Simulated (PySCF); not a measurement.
# C5H7B: spin-spin couplings at several levels of theory, part 2 of 4

PySCF 2.14.0. Atoms count from 0. Earlier steps stand in the parts before.

**5. Indirect couplings: PBE/pcJ-1**

Job settings and geometry (Å):

```
{"job": {"kind": "j", "xc": "PBE", "basis": "pcJ-1"}, "charge": 0, "multiplicity": 1}
B      1.997804    -0.980240    -0.458989
C      1.332272     0.350391    -0.211421
C      1.142049     1.665806    -0.128557
C     -0.014791     0.901925     0.105282
C     -1.289436     0.649395     0.395471
C     -1.895581    -0.717479     0.440985
H      1.717489    -1.596859    -1.459369
H      2.748952    -1.458640     0.356307
H      1.604658     2.635271    -0.306837
H     -1.928594     1.507866     0.629401
H     -2.681347    -0.850317    -0.323049
H     -1.135344    -1.495113     0.265627
H     -2.366820    -0.925348     1.417005
```

With the program's defaults for keys left out, this is: PBE/pcJ-1 indirect spin-spin coupling, non-relativistic, gas phase.

The program printed:

```text
coarse grid: 10856 points
cycle   1  E = -219.0347976715  dE =  5.622e-01  |g| = 5.286e-01  |ddm| = 3.104e+00
cycle   2  E = -218.7490606962  dE =  2.857e-01  |g| = 1.040e+00  |ddm| = 1.578e+00
cycle   3  E = -219.0804735764  dE = -3.314e-01  |g| = 3.092e-01  |ddm| = 1.410e+00
cycle   4  E = -219.1109287263  dE = -3.046e-02  |g| = 1.264e-01  |ddm| = 4.366e-01
cycle   5  E = -219.1134565561  dE = -2.528e-03  |g| = 7.666e-02  |ddm| = 1.544e-01
cycle   6  E = -219.1147670630  dE = -1.311e-03  |g| = 2.239e-02  |ddm| = 7.194e-02
cycle   7  E = -219.1149086377  dE = -1.416e-04  |g| = 5.176e-03  |ddm| = 2.363e-02
cycle   8  E = -219.1149138697  dE = -5.232e-06  |g| = 2.657e-03  |ddm| = 6.332e-03
final grid: 104856 points
cycle   9  E = -219.1652947045  dE = -1.343e-04  |g| = 1.197e-02  |ddm| = 4.509e-02
cycle  10  E = -219.1652077745  dE =  8.693e-05  |g| = 2.172e-02  |ddm| = 2.809e-02
cycle  11  E = -219.1653254076  dE = -1.176e-04  |g| = 4.942e-03  |ddm| = 2.093e-02
cycle  12  E = -219.1653322458  dE = -6.838e-06  |g| = 1.049e-03  |ddm| = 5.884e-03
cycle  13  E = -219.1653324815  dE = -2.357e-07  |g| = 4.365e-04  |ddm| = 1.171e-03
cycle  14  E = -219.1653325311  dE = -4.962e-08  |g| = 1.295e-04  |ddm| = 4.183e-04
cycle  15  E = -219.1653325350  dE = -3.855e-09  |g| = 3.655e-05  |ddm| = 1.303e-04
cycle  16  E = -219.1653325352  dE = -2.018e-10  |g| = 2.701e-05  |ddm| = 6.277e-05
converged SCF energy = -219.1653325352

Indirect spin-spin couplings (Hz)
  i      j    bonds     total        FC       PSO       DSO        SD
  0 B    1 C    1     81.585    84.283    -3.217     0.203     0.317
  0 B    2 C    2     -0.136     0.508    -0.494    -0.148    -0.003
  0 B    3 C    2     -1.006    -0.324    -0.605    -0.062    -0.014
  0 B    4 C    3     -0.297    -0.077     0.014    -0.054    -0.180
  0 B    5 C    4      0.182     0.197    -0.043    -0.003     0.031
  0 B    6 H    1    136.266   136.759    -1.479     0.383     0.603
  0 B    7 H    1    136.710   137.203    -1.481     0.368     0.620
  0 B    8 H    3      1.771     1.825     0.407    -0.490     0.030
  0 B    9 H    4      1.464     1.520     0.414    -0.406    -0.064
  0 B   11 H    5      0.307     0.154    -0.198     0.323     0.028
  0 B   12 H    5     -0.204    -0.234     0.178    -0.173     0.025
  1 C    2 C    1     34.033    41.641    -7.764     0.156         -
  1 C    3 C    1     -2.286    -0.477    -1.998     0.189         -
  1 C    4 C    2     -2.596    -1.352    -1.167    -0.078         -
  1 C    5 C    3      2.135     2.204    -0.055    -0.014         -
  1 C    6 H    2      1.810     2.317    -0.455    -0.052         -
  1 C    7 H    2      3.043     3.540    -0.426    -0.071         -
  1 C    8 H    2      1.106     2.096    -0.226    -0.764         -
  1 C    9 H    3      5.995     6.479    -0.007    -0.477         -
  1 C   11 H    4     -0.274    -0.232    -0.251     0.208         -
  2 C    3 C    1     35.496    39.247    -3.938     0.187         -
  2 C    4 C    2     -0.461     0.478    -0.830    -0.109         -
  2 C    5 C    3      4.969     5.025     0.027    -0.083         -
  2 C    6 H    3      5.266     5.285     0.309    -0.329         -
  2 C    7 H    3      2.652     2.745     0.198    -0.292         -
  2 C    8 H    1    228.062   228.313    -1.007     0.756         -
  2 C    9 H    3      1.366     1.513     0.088    -0.235         -
  2 C   10 H    4      0.236     0.286     0.257    -0.307         -
  2 C   12 H    4     -0.803    -0.742     0.255    -0.316         -
  3 C    4 C    1    106.262   112.062    -6.039     0.240         -
  3 C    5 C    2      1.261     1.391    -0.110    -0.020         -
  3 C    6 H    3     -1.064    -0.969     0.013    -0.108         -
  3 C    7 H    3     -0.203    -0.059     0.066    -0.209         -
  3 C    8 H    2      5.267     5.450     0.489    -0.671         -
  3 C    9 H    2      9.200    10.434    -0.964    -0.270         -
  3 C   10 H    3      7.569     7.684     0.174    -0.289         -
  3 C   11 H    3      9.088     9.417    -0.468     0.139         -
  3 C   12 H    3      6.151     6.244     0.224    -0.317         -
  4 C    5 C    1     44.638    45.476    -1.015     0.176         -
  4 C    6 H    4      0.331     0.416     0.026    -0.111         -
  4 C    7 H    4      0.233     0.288     0.121    -0.175         -
  4 C    8 H    3     -1.246    -1.041     0.197    -0.402         -
  4 C    9 H    1    155.259   153.427     0.997     0.834         -
  4 C   10 H    2     -5.237    -5.251     0.215    -0.201         -
  4 C   11 H    2     -4.759    -4.705     0.133    -0.187         -
  4 C   12 H    2     -5.501    -5.477     0.175    -0.199         -
  5 C    6 H    5     -0.219    -0.191    -0.034     0.006         -
  5 C    7 H    5     -0.247    -0.224     0.052    -0.075         -
  5 C    8 H    4      1.519     1.526     0.311    -0.318         -
  5 C    9 H    2      4.899     4.955     0.299    -0.356         -
  5 C   10 H    1    122.301   120.508     1.219     0.574         -
  5 C   11 H    1    118.440   116.633     1.180     0.627         -
  5 C   12 H    1    121.296   119.503     1.221     0.572         -
  6 H    7 H    2     -9.236    -9.085     1.844    -1.995         -
  6 H    8 H    4     -3.852    -3.780     1.102    -1.174         -
  6 H    9 H    5     -1.395    -1.317     0.925    -1.002         -
  6 H   10 H    6      0.616     0.657     0.116    -0.157         -
  6 H   12 H    6      1.077     1.129     0.551    -0.604         -
  7 H    8 H    4     -3.544    -3.467     0.966    -1.044         -
  7 H    9 H    5     -1.357    -1.280     0.926    -1.003         -
  7 H   10 H    6      0.859     0.920     0.624    -0.684         -
  7 H   12 H    6      0.593     0.646     0.366    -0.418         -
  8 H    9 H    4     -0.201    -0.113     0.722    -0.809         -
  8 H   10 H    5      0.626     0.705     0.986    -1.064         -
  9 H   10 H    3      2.663     2.755     0.912    -1.004         -
  9 H   11 H    3     11.682    11.758     2.784    -2.859         -
  9 H   12 H    3      4.227     4.313     0.705    -0.792         -
 10 H   11 H    2    -13.551   -13.637     2.546    -2.461         -
 10 H   12 H    2    -15.907   -16.021     2.660    -2.546         -
 11 H   12 H    2    -12.431   -12.508     2.573    -2.496         -
```

It took 30 s on 1 thread of Arm Neoverse V1, shared host; peak memory 0.81 GiB.

This run: J(C2,H8) 228.1 Hz, J(C4,H9) 155.3 Hz, J(B0,H6) 136.5 Hz (means over like pairs).

**6. Indirect couplings: KT2/pcJ-1**

Settings changed since step 5:

```diff
@@ -1,2 +1,2 @@
-{"job": {"kind": "j", "xc": "PBE", "basis": "pcJ-1"}, "charge": 0, "multiplicity": 1}
+{"job": {"kind": "j", "xc": "KT2", "basis": "pcJ-1"}, "charge": 0, "multiplicity": 1}
 B      1.997804    -0.980240    -0.458989
```

With the program's defaults for keys left out, this is: KT2/pcJ-1 indirect spin-spin coupling, non-relativistic, gas phase.

The program printed:

```text
coarse grid: 10856 points
cycle   1  E = -223.4457243515  dE =  5.797e-01  |g| = 4.826e-01  |ddm| = 3.109e+00
cycle   2  E = -223.2374975680  dE =  2.082e-01  |g| = 9.058e-01  |ddm| = 1.428e+00
cycle   3  E = -223.4893534964  dE = -2.519e-01  |g| = 2.606e-01  |ddm| = 1.263e+00
cycle   4  E = -223.5119067783  dE = -2.255e-02  |g| = 9.446e-02  |ddm| = 3.735e-01
cycle   5  E = -223.5135111026  dE = -1.604e-03  |g| = 5.245e-02  |ddm| = 1.218e-01
cycle   6  E = -223.5141390066  dE = -6.279e-04  |g| = 1.642e-02  |ddm| = 5.518e-02
cycle   7  E = -223.5142191956  dE = -8.019e-05  |g| = 4.011e-03  |ddm| = 1.894e-02
cycle   8  E = -223.5142224951  dE = -3.300e-06  |g| = 1.974e-03  |ddm| = 5.118e-03
final grid: 104856 points
cycle   9  E = -223.5170461682  dE = -5.997e-04  |g| = 2.064e-02  |ddm| = 5.207e-02
cycle  10  E = -223.5168754478  dE =  1.707e-04  |g| = 2.934e-02  |ddm| = 4.233e-02
cycle  11  E = -223.5170983938  dE = -2.229e-04  |g| = 9.859e-03  |ddm| = 3.753e-02
cycle  12  E = -223.5171231314  dE = -2.474e-05  |g| = 3.627e-03  |ddm| = 1.118e-02
cycle  13  E = -223.5171263735  dE = -3.242e-06  |g| = 1.144e-03  |ddm| = 3.861e-03
cycle  14  E = -223.5171266851  dE = -3.116e-07  |g| = 2.876e-04  |ddm| = 1.062e-03
cycle  15  E = -223.5171267076  dE = -2.246e-08  |g| = 1.226e-04  |ddm| = 4.396e-04
cycle  16  E = -223.5171267122  dE = -4.621e-09  |g| = 4.083e-05  |ddm| = 1.728e-04
cycle  17  E = -223.5171267126  dE = -4.283e-10  |g| = 6.184e-06  |ddm| = 4.018e-05
converged SCF energy = -223.5171267126

Indirect spin-spin couplings (Hz)
  i      j    bonds     total        FC       PSO       DSO        SD
  0 B    1 C    1     66.485    68.894    -2.923     0.202     0.312
  0 B    2 C    2     -1.726    -1.150    -0.445    -0.147     0.016
  0 B    3 C    2     -1.294    -0.678    -0.562    -0.062     0.008
  0 B    4 C    3     -0.470    -0.257     0.014    -0.054    -0.173
  0 B    5 C    4      0.154     0.171    -0.040    -0.003     0.025
  0 B    6 H    1    143.143   143.651    -1.372     0.371     0.492
  0 B    7 H    1    143.364   143.872    -1.371     0.355     0.509
  0 B    8 H    3      1.114     1.175     0.409    -0.491     0.022
  0 B    9 H    4      0.900     0.958     0.410    -0.406    -0.062
  0 B   10 H    5     -0.612    -0.608     0.149    -0.159     0.006
  0 B   12 H    5     -0.532    -0.557     0.176    -0.174     0.022
  1 C    2 C    1     22.941    29.909    -7.122     0.155         -
  1 C    3 C    1     -8.708    -7.063    -1.833     0.188         -
  1 C    4 C    2     -3.474    -2.274    -1.123    -0.077         -
  1 C    5 C    3      1.943     2.016    -0.058    -0.014         -
  1 C    6 H    2      3.380     3.861    -0.427    -0.054         -
  1 C    7 H    2      4.667     5.141    -0.401    -0.073         -
  1 C    8 H    2      0.672     1.653    -0.214    -0.767         -
  1 C    9 H    3      6.905     7.385    -0.002    -0.478         -
  1 C   10 H    4     -0.579    -0.484     0.100    -0.195         -
  1 C   11 H    4     -0.461    -0.417    -0.252     0.208         -
  1 C   12 H    4     -0.288    -0.185     0.106    -0.208         -
  2 C    3 C    1     25.041    28.488    -3.633     0.186         -
  2 C    4 C    2     -1.915    -0.987    -0.819    -0.109         -
  2 C    5 C    3      4.838     4.898     0.023    -0.083         -
  2 C    6 H    3      4.765     4.789     0.306    -0.330         -
  2 C    7 H    3      1.434     1.525     0.201    -0.293         -
  2 C    8 H    1    247.980   248.191    -0.943     0.732         -
  2 C    9 H    3      1.250     1.407     0.079    -0.235         -
  2 C   10 H    4      0.297     0.349     0.256    -0.307         -
  2 C   12 H    4     -1.108    -1.047     0.255    -0.317         -
  3 C    4 C    1     91.009    96.254    -5.484     0.239         -
  3 C    5 C    2      0.594     0.722    -0.107    -0.020         -
  3 C    6 H    3     -1.326    -1.232     0.015    -0.109         -
  3 C    7 H    3     -0.233    -0.094     0.071    -0.210         -
  3 C    8 H    2      4.361     4.539     0.496    -0.674         -
  3 C    9 H    2     11.725    12.887    -0.888    -0.273         -
  3 C   10 H    3      8.005     8.118     0.177    -0.290         -
  3 C   11 H    3      9.816    10.125    -0.447     0.138         -
  3 C   12 H    3      6.252     6.345     0.225    -0.318         -
  4 C    5 C    1     35.317    36.068    -0.927     0.176         -
  4 C    6 H    4      0.232     0.313     0.030    -0.111         -
  4 C    8 H    3     -1.632    -1.407     0.178    -0.402         -
  4 C    9 H    1    167.348   165.582     0.948     0.818         -
  4 C   10 H    2     -5.396    -5.403     0.210    -0.203         -
  4 C   11 H    2     -5.841    -5.801     0.149    -0.189         -
  4 C   12 H    2     -5.918    -5.891     0.173    -0.201         -
  5 C    6 H    5     -0.262    -0.234    -0.034     0.006         -
  5 C    7 H    5     -0.297    -0.274     0.052    -0.075         -
  5 C    8 H    4      1.845     1.854     0.309    -0.318         -
  5 C    9 H    2      5.847     5.895     0.309    -0.358         -
  5 C   10 H    1    129.269   127.584     1.125     0.559         -
  5 C   11 H    1    123.588   121.870     1.103     0.614         -
  5 C   12 H    1    127.790   126.105     1.128     0.557         -
  6 H    7 H    2    -11.956   -11.808     1.866    -2.014         -
  6 H    8 H    4     -5.679    -5.604     1.103    -1.179         -
  6 H    9 H    5     -1.957    -1.877     0.926    -1.006         -
  6 H   10 H    6      0.690     0.733     0.117    -0.159         -
  6 H   11 H    6     -0.157    -0.227    -0.857     0.927         -
  6 H   12 H    6      1.425     1.479     0.552    -0.607         -
  7 H    8 H    4     -5.279    -5.198     0.967    -1.048         -
  7 H    9 H    5     -1.858    -1.778     0.926    -1.006         -
  7 H   10 H    6      1.074     1.136     0.625    -0.687         -
  7 H   11 H    6     -0.161    -0.185    -0.290     0.314         -
  7 H   12 H    6      0.753     0.808     0.367    -0.421         -
  8 H    9 H    4     -0.206    -0.109     0.717    -0.814         -
  8 H   10 H    5      0.998     1.078     0.987    -1.067         -
  9 H   10 H    3      3.479     3.574     0.919    -1.014         -
  9 H   11 H    3     14.988    15.065     2.791    -2.868         -
  9 H   12 H    3      5.230     5.318     0.714    -0.802         -
 10 H   11 H    2    -18.626   -18.702     2.565    -2.489         -
 10 H   12 H    2    -21.400   -21.504     2.680    -2.576         -
 11 H   12 H    2    -17.149   -17.216     2.591    -2.524         -
```

It took 31 s on 1 thread of Arm Neoverse V1, shared host; peak memory 0.81 GiB.

In short: J(C2,H8) 248.0 Hz, J(C4,H9) 167.3 Hz, J(B0,H6) 143.3 Hz (means over like pairs).

**7. Indirect couplings: PBE0/pcJ-1**

Settings changed since step 6:

```diff
@@ -1,2 +1,2 @@
-{"job": {"kind": "j", "xc": "KT2", "basis": "pcJ-1"}, "charge": 0, "multiplicity": 1}
+{"job": {"kind": "j", "xc": "PBE0", "basis": "pcJ-1"}, "charge": 0, "multiplicity": 1}
 B      1.997804    -0.980240    -0.458989
```

Level: PBE0/pcJ-1 indirect spin-spin coupling, non-relativistic, gas phase.

The program printed:

```text
coarse grid: 10856 points
cycle   1  E = -219.1128205023  dE =  7.513e-01  |g| = 3.692e-01  |ddm| = 3.027e+00
cycle   2  E = -219.0921133264  dE =  2.071e-02  |g| = 4.639e-01  |ddm| = 7.911e-01
cycle   3  E = -219.1499623005  dE = -5.785e-02  |g| = 8.130e-02  |ddm| = 4.961e-01
cycle   4  E = -219.1512835327  dE = -1.321e-03  |g| = 4.104e-02  |ddm| = 1.129e-01
cycle   5  E = -219.1517047514  dE = -4.212e-04  |g| = 9.232e-03  |ddm| = 4.251e-02
cycle   6  E = -219.1517254243  dE = -2.067e-05  |g| = 2.882e-03  |ddm| = 9.728e-03
cycle   7  E = -219.1517273534  dE = -1.929e-06  |g| = 6.109e-04  |ddm| = 2.623e-03
final grid: 104856 points
cycle   8  E = -219.1881353579  dE = -8.853e-05  |g| = 6.362e-03  |ddm| = 3.089e-02
cycle   9  E = -219.1881336765  dE =  1.681e-06  |g| = 6.983e-03  |ddm| = 1.243e-02
cycle  10  E = -219.1881465722  dE = -1.290e-05  |g| = 6.594e-04  |ddm| = 6.376e-03
cycle  11  E = -219.1881466416  dE = -6.945e-08  |g| = 4.043e-04  |ddm| = 7.655e-04
cycle  12  E = -219.1881466765  dE = -3.489e-08  |g| = 1.046e-04  |ddm| = 3.496e-04
cycle  13  E = -219.1881466795  dE = -2.987e-09  |g| = 3.269e-05  |ddm| = 1.191e-04
cycle  14  E = -219.1881466798  dE = -2.692e-10  |g| = 7.030e-06  |ddm| = 3.391e-05
converged SCF energy = -219.1881466798

Indirect spin-spin couplings (Hz)
  i      j    bonds     total        FC       PSO       DSO        SD
  0 B    1 C    1     85.679    88.016    -2.880     0.201     0.341
  0 B    2 C    2     -1.062    -0.510    -0.417    -0.148     0.013
  0 B    3 C    2     -0.590    -0.020    -0.522    -0.062     0.015
  0 B    4 C    3     -0.608    -0.447     0.017    -0.054    -0.124
  0 B    5 C    4      0.296     0.305    -0.032    -0.003     0.026
  0 B    6 H    1    139.014   139.540    -1.455     0.368     0.562
  0 B    7 H    1    139.208   139.736    -1.456     0.352     0.575
  0 B    8 H    3      1.942     2.004     0.418    -0.491     0.012
  0 B    9 H    4      1.149     1.184     0.409    -0.406    -0.038
  0 B   10 H    5     -0.527    -0.524     0.151    -0.159     0.005
  0 B   11 H    5      0.205     0.051    -0.201     0.324     0.030
  0 B   12 H    5     -0.476    -0.499     0.180    -0.173     0.017
  1 C    2 C    1     40.257    47.874    -7.771     0.155         -
  1 C    3 C    1      0.291     2.190    -2.087     0.187         -
  1 C    4 C    2     -2.788    -1.438    -1.273    -0.078         -
  1 C    5 C    3      2.137     2.197    -0.046    -0.014         -
  1 C    6 H    2      0.150     0.604    -0.402    -0.052         -
  1 C    7 H    2      1.473     1.924    -0.380    -0.071         -
  1 C    8 H    2     -0.318     0.644    -0.195    -0.766         -
  1 C    9 H    3      6.573     7.101    -0.050    -0.478         -
  1 C   10 H    4      0.249     0.348     0.096    -0.195         -
  1 C   11 H    4     -0.252    -0.212    -0.248     0.208         -
  1 C   12 H    4      0.329     0.437     0.101    -0.208         -
  2 C    3 C    1     41.345    44.816    -3.656     0.185         -
  2 C    4 C    2     -1.074    -0.050    -0.915    -0.109         -
  2 C    5 C    3      5.351     5.421     0.012    -0.083         -
  2 C    6 H    3      6.624     6.629     0.325    -0.330         -
  2 C    7 H    3      3.938     4.013     0.218    -0.293         -
  2 C    8 H    1    233.957   234.374    -1.160     0.743         -
  2 C    9 H    3      1.963     2.126     0.073    -0.235         -
  2 C   10 H    4     -0.518    -0.464     0.254    -0.307         -
  2 C   12 H    4     -1.126    -1.064     0.255    -0.317         -
  3 C    4 C    1    112.412   118.630    -6.457     0.239         -
  3 C    5 C    2     -0.154     0.020    -0.153    -0.020         -
  3 C    6 H    3     -1.646    -1.552     0.015    -0.109         -
  3 C    7 H    3     -0.694    -0.570     0.086    -0.210         -
  3 C    8 H    2      5.159     5.294     0.537    -0.672         -
  3 C    9 H    2      5.422     6.730    -1.036    -0.272         -
  3 C   10 H    3      8.793     8.913     0.170    -0.289         -
  3 C   11 H    3      8.715     9.042    -0.465     0.138         -
  3 C   12 H    3      7.606     7.705     0.218    -0.318         -
  4 C    5 C    1     50.382    51.116    -0.910     0.176         -
  4 C    6 H    4      0.638     0.722     0.027    -0.111         -
  4 C    7 H    4      0.498     0.558     0.115    -0.176         -
  4 C    8 H    3     -1.525    -1.293     0.170    -0.402         -
  4 C    9 H    1    159.899   158.120     0.952     0.827         -
  4 C   10 H    2     -7.839    -7.859     0.222    -0.202         -
  4 C   11 H    2     -6.257    -6.197     0.128    -0.188         -
  4 C   12 H    2     -7.721    -7.708     0.186    -0.200         -
  5 C    6 H    5     -0.320    -0.297    -0.029     0.006         -
  5 C    7 H    5     -0.331    -0.310     0.054    -0.075         -
  5 C    8 H    4      1.442     1.454     0.306    -0.318         -
  5 C    9 H    2      3.769     3.811     0.315    -0.357         -
  5 C   10 H    1    126.832   125.078     1.186     0.568         -
  5 C   11 H    1    121.959   120.178     1.159     0.622         -
  5 C   12 H    1    125.656   123.901     1.189     0.566         -
  6 H    7 H    2     -9.275    -9.112     1.847    -2.010         -
  6 H    8 H    4     -4.414    -4.342     1.105    -1.177         -
  6 H    9 H    5     -1.263    -1.181     0.922    -1.004         -
  6 H   10 H    6      0.827     0.869     0.116    -0.158         -
  6 H   12 H    6      1.172     1.226     0.551    -0.605         -
  7 H    8 H    4     -4.043    -3.968     0.972    -1.046         -
  7 H    9 H    5     -1.194    -1.112     0.922    -1.004         -
  7 H   10 H    6      1.034     1.097     0.623    -0.686         -
  7 H   12 H    6      0.733     0.787     0.366    -0.420         -
  8 H    9 H    4      0.298     0.391     0.719    -0.812         -
  8 H   10 H    5      0.468     0.550     0.984    -1.066         -
  9 H   10 H    3      3.513     3.609     0.914    -1.010         -
  9 H   11 H    3     12.451    12.525     2.789    -2.863         -
  9 H   12 H    3      4.658     4.748     0.708    -0.798         -
 10 H   11 H    2    -15.599   -15.662     2.539    -2.476         -
 10 H   12 H    2    -18.261   -18.354     2.655    -2.563         -
 11 H   12 H    2    -14.753   -14.808     2.567    -2.512         -
```

It took 36 s on 1 thread of Arm Neoverse V1, shared host; peak memory 0.97 GiB.

Key values: J(C2,H8) 234.0 Hz, J(C4,H9) 159.9 Hz, J(B0,H6) 139.1 Hz (means over like pairs).

[end of part 2 of 4]
